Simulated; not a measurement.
# GeSiH6O (SMILES [OH][GeH2][SiH3]): levels of theory compared

Aim: a comparison of 6 runs (HF/cc-pVDZ, HSE06/cc-pVDZ, r2SCAN0/cc-pVDZ, wB97M-V/cc-pVDZ, wB97X/cc-pVDZ, RPA@PBE0/cc-pVDZ) of GeSiH6O. 

The results are computed with an electronic-structure code.

63 further runs of the same task are left out: 63 set aside as unsound or not needed. Runs told in other sessions of the task aren't counted.

### Step 1. The molecule

GeSiH6O has 9 atoms, charge 0, and is taken as a singlet. As SMILES, `[OH][GeH2][SiH3]`. At this shape a bond of the SMILES string is far longer than usual.

Bond lengths: O1–Ge2 1.791 Å, Ge2–Si3 2.389 Å, Ge2–H5 1.546 Å, Ge2–H6 1.536 Å, Si3–H7 1.488 Å, Si3–H8 1.488 Å, Si3–H9 1.486 Å. Some angles: O1–Ge2–Si3 109.9°, O1–Ge2–H5 109.2°, O1–Ge2–H6 103.6°, Si3–Ge2–H5 111.3°, Si3–Ge2–H6 113.0°, Ge2–Si3–H7 110.2°, Ge2–Si3–H8 109.3°, Ge2–Si3–H9 110.4°, H5–Ge2–H6 109.6°, H7–Si3–H8 108.8°.

### Step 2. The energy at HF/cc-pVDZ (run 1)

Input file run.yaml:

```yaml
crystal:
  periodic: [false, false, false]
  atoms:
    - {symbol: O, position_ang: [-1.295799, 1.885562, -0.213759]}
    - {symbol: Ge, position_ang: [0.455901, 1.781962, 0.145541]}
    - {symbol: Si, position_ang: [0.895401, -0.128338, 1.511441]}
    - {symbol: H, position_ang: [-1.973400, 0.267900, -1.389000]}
    - {symbol: H, position_ang: [1.243301, 1.714462, -1.183359]}
    - {symbol: H, position_ang: [0.757701, 3.109062, 0.856941]}
    - {symbol: H, position_ang: [2.355601, -0.250438, 1.769441]}
    - {symbol: H, position_ang: [0.429701, -1.353838, 0.807341]}
    - {symbol: H, position_ang: [0.176801, -0.013738, 2.806841]}
basis:
  gaussian: {orbitals: cc-pVDZ}
hamiltonian: {xc: hf}
accuracy: high
output: {orbitals: {seedname: orbitals}}
```

Started as:

```bash
$ dft run run.yaml --threads 1 --pin off --max-ram 3480MiB --events-out events.jsonl --progress --plain --runs-dir runs
```

The program printed:

```text
Warning: RAYON_NUM_THREADS=1 ignored (pool sized by the plan → 1); use --threads N
Functional definition: HF
  name "HF"
  exchange = exact_x
  correlation = 0
2061 factors; integrals over basis functions are off by at most 4.7e-9 eV
mean field evaluation 1: about -66453.9123 eV, gradient 4.6e1 eV
mean field evaluation 2: about -66453.9510 eV, gradient 4.6e1 eV
mean field evaluation 4: about -66460.5525 eV, gradient 5.3e0 eV
mean field evaluation 8: about -66460.7862 eV, gradient 3.8e-1 eV
mean field evaluation 16: about -66448.9979 eV, gradient 2.7e1 eV
mean field -66460.78717280 eV, -2442.3888798610 hartree, gradient 1.0e-7 eV, S^2 0.000000; 0 other end points of the search recorded, 0 dependent functions left out
reference -66460.78717280 eV, -2442.3888798610 hartree; 30, 30 occupied and 59, 59 virtual orbitals, 2061 factors
Total energy: -66460.78717280 eV, -2442.3888798610 hartree
```

It took 4.8 s on 1 thread of Arm Neoverse V1, shared host; peak memory 0.28 GiB.

### Step 3. The energy at HSE06/cc-pVDZ (run 2)

Input file in.yaml:

```yaml
crystal:
  periodic: [false, false, false]
  atoms:
    - symbol: O
      position_ang: [-1.295799, 1.885562, -0.213759]
    - symbol: Ge
      position_ang: [0.455901, 1.781962, 0.145541]
    - symbol: Si
      position_ang: [0.895401, -0.128338, 1.511441]
    - symbol: H
      position_ang: [-1.973400, 0.267900, -1.389000]
    - symbol: H
      position_ang: [1.243301, 1.714462, -1.183359]
    - symbol: H
      position_ang: [0.757701, 3.109062, 0.856941]
    - symbol: H
      position_ang: [2.355601, -0.250438, 1.769441]
    - symbol: H
      position_ang: [0.429701, -1.353838, 0.807341]
    - symbol: H
      position_ang: [0.176801, -0.013738, 2.806841]
basis:
  gaussian:
    orbitals: cc-pVDZ
hamiltonian:
  xc: hse06
output: {orbitals: {seedname: orbitals}}
accuracy: high
```

Started as:

```bash
$ dft run in.yaml --threads 1 --pin off --max-ram 3480MiB --events-out events.jsonl --progress --plain --runs-dir runs
```

The program printed:

```text
Warning: RAYON_NUM_THREADS=1 ignored (pool sized by the plan → 1); use --threads N
Functional definition: HSE06
  name "HSE06"
  parameter a = 0.25
  parameter omega = 0.11/bohr
  exchange = pbe_x - a*pbe_x_sr(omega) + a*exact_x_sr(omega)
  correlation = pbe_c
2061 factors; integrals over basis functions are off by at most 4.7e-9 eV
108 factors; integrals over basis functions are off by at most 1.2e-9 eV
mean field evaluation 1: about -66511.6415 eV, gradient 5.9e1 eV
mean field evaluation 2: about -66397.2062 eV, gradient 1.7e2 eV
mean field evaluation 4: about -66516.1825 eV, gradient 2.5e1 eV
mean field evaluation 8: about -66521.3881 eV, gradient 3.7e0 eV
mean field evaluation 16: about -66521.5297 eV, gradient 6.8e-3 eV
mean field -66521.52968175 eV, -2444.6211258920 hartree, gradient 5.8e-8 eV, S^2 0.000000; 0 other end points of the search recorded, 0 dependent functions left out
reference -66521.52968551 eV, -2444.6211260303 hartree; 30, 30 occupied and 59, 59 virtual orbitals, 2061 factors
Total energy: -66521.52968551 eV, -2444.6211260303 hartree
```

Run time: 12 s. Hardware: 1 thread of Arm Neoverse V1, shared host; peak memory 0.35 GiB.

Runs 3 to 5 aren't shown in full; the table further down has their settings and results.

### Step 4. A single-point energy at RPA@PBE0/cc-pVDZ (run 6)

Input file job.yaml:

```yaml
crystal:
  periodic: [false, false, false]
  atoms:
    - {symbol: O, position_ang: [-1.295799, 1.885562, -0.213759]}
    - {symbol: Ge, position_ang: [0.455901, 1.781962, 0.145541]}
    - {symbol: Si, position_ang: [0.895401, -0.128338, 1.511441]}
    - {symbol: H, position_ang: [-1.973400, 0.267900, -1.389000]}
    - {symbol: H, position_ang: [1.243301, 1.714462, -1.183359]}
    - {symbol: H, position_ang: [0.757701, 3.109062, 0.856941]}
    - {symbol: H, position_ang: [2.355601, -0.250438, 1.769441]}
    - {symbol: H, position_ang: [0.429701, -1.353838, 0.807341]}
    - {symbol: H, position_ang: [0.176801, -0.013738, 2.806841]}
basis:
  gaussian:
    orbitals: cc-pVDZ
total_charge: 0
hamiltonian:
  xc: pbe0
correlation:
  method: rpa
  frozen_orbitals: {Ge: 9, H: 0, O: 1, Si: 5}
accuracy: high
```

Started as:

```bash
$ dft run job.yaml --threads 1 --pin off --max-ram 3480MiB --events-out events.jsonl --progress --plain --runs-dir runs
```

The program printed, cut to the lines that bear on the results:

```text
Warning: RAYON_NUM_THREADS=1 ignored (pool sized by the plan → 1); use --threads N
Functional definition: PBE0
  name "PBE0"
[...]
2061 factors; integrals over basis functions are off by at most 4.7e-9 eV
[...]
mean field -66521.78715427 eV, -2444.6305878327 hartree, gradient 3.2e-8 eV, S^2 0.000000; 2 other end points of the search recorded, 0 dependent functions left out; unrestricted orbitals would lower it
unrestricted determinant -66463.81454965 eV, -2442.5001339082 hartree, S^2 0.9471
15 core orbitals not correlated: weight in the atoms' cores, before any rotation towards them, 1.000 or more for the frozen orbitals, at most 0.000 for the correlated occupied ones
reference -66459.94776772 eV, -2442.3580322931 hartree; 15, 15 occupied and 59, 59 virtual orbitals, 2061 factors
Total energy: -66479.60883525 eV, -2443.0805631980 hartree
```

Wall time 26 s (1 thread of Arm Neoverse V1, shared host); peak memory 0.44 GiB.

### Step 5. Overview of the runs

```csv
run,level,frozen core orbitals,energy (Eh),HOMO energy (eV),LUMO energy (eV),HOMO–LUMO gap (eV),wall time
1,HF/cc-pVDZ,–,-2442.388880,-10.36,-1.27,9.09,4.8 s
2,HSE06/cc-pVDZ,–,-2444.621126,-7.09,-5.19,1.90,12 s
3,r2SCAN0/cc-pVDZ,–,-2444.981709,-7.71,-4.84,2.88,24 s
4,wB97M-V/cc-pVDZ,–,-2444.912084,-9.57,-2.70,6.87,2 min
5,wB97X/cc-pVDZ,–,-2445.108844,-9.76,-2.75,7.01,49 s
6,RPA@PBE0/cc-pVDZ,15,-2443.080563,–,–,–,26 s
```

### Step 6. Summary of results

```
                               quantity           value
                    run 6: total energy  -2443.08056 Eh
run 6: RPA correlation energy (valence)      -722.5 mEh
```

Over runs 1, 2, 3, 4, 5 the HOMO–LUMO gap runs from 1.90 eV (HSE06/cc-pVDZ) to 9.09 eV (HF/cc-pVDZ). Exact exchange widens orbital gaps. Totals of different functionals can't be ranked against each other. In run 6 the log says that unrestricted orbitals would lower the reference, so the values rest on an unstable closed-shell determinant (other closed-shell runs at this shape may share the fault). All runs together took 3.9 min, the longest 2 min.
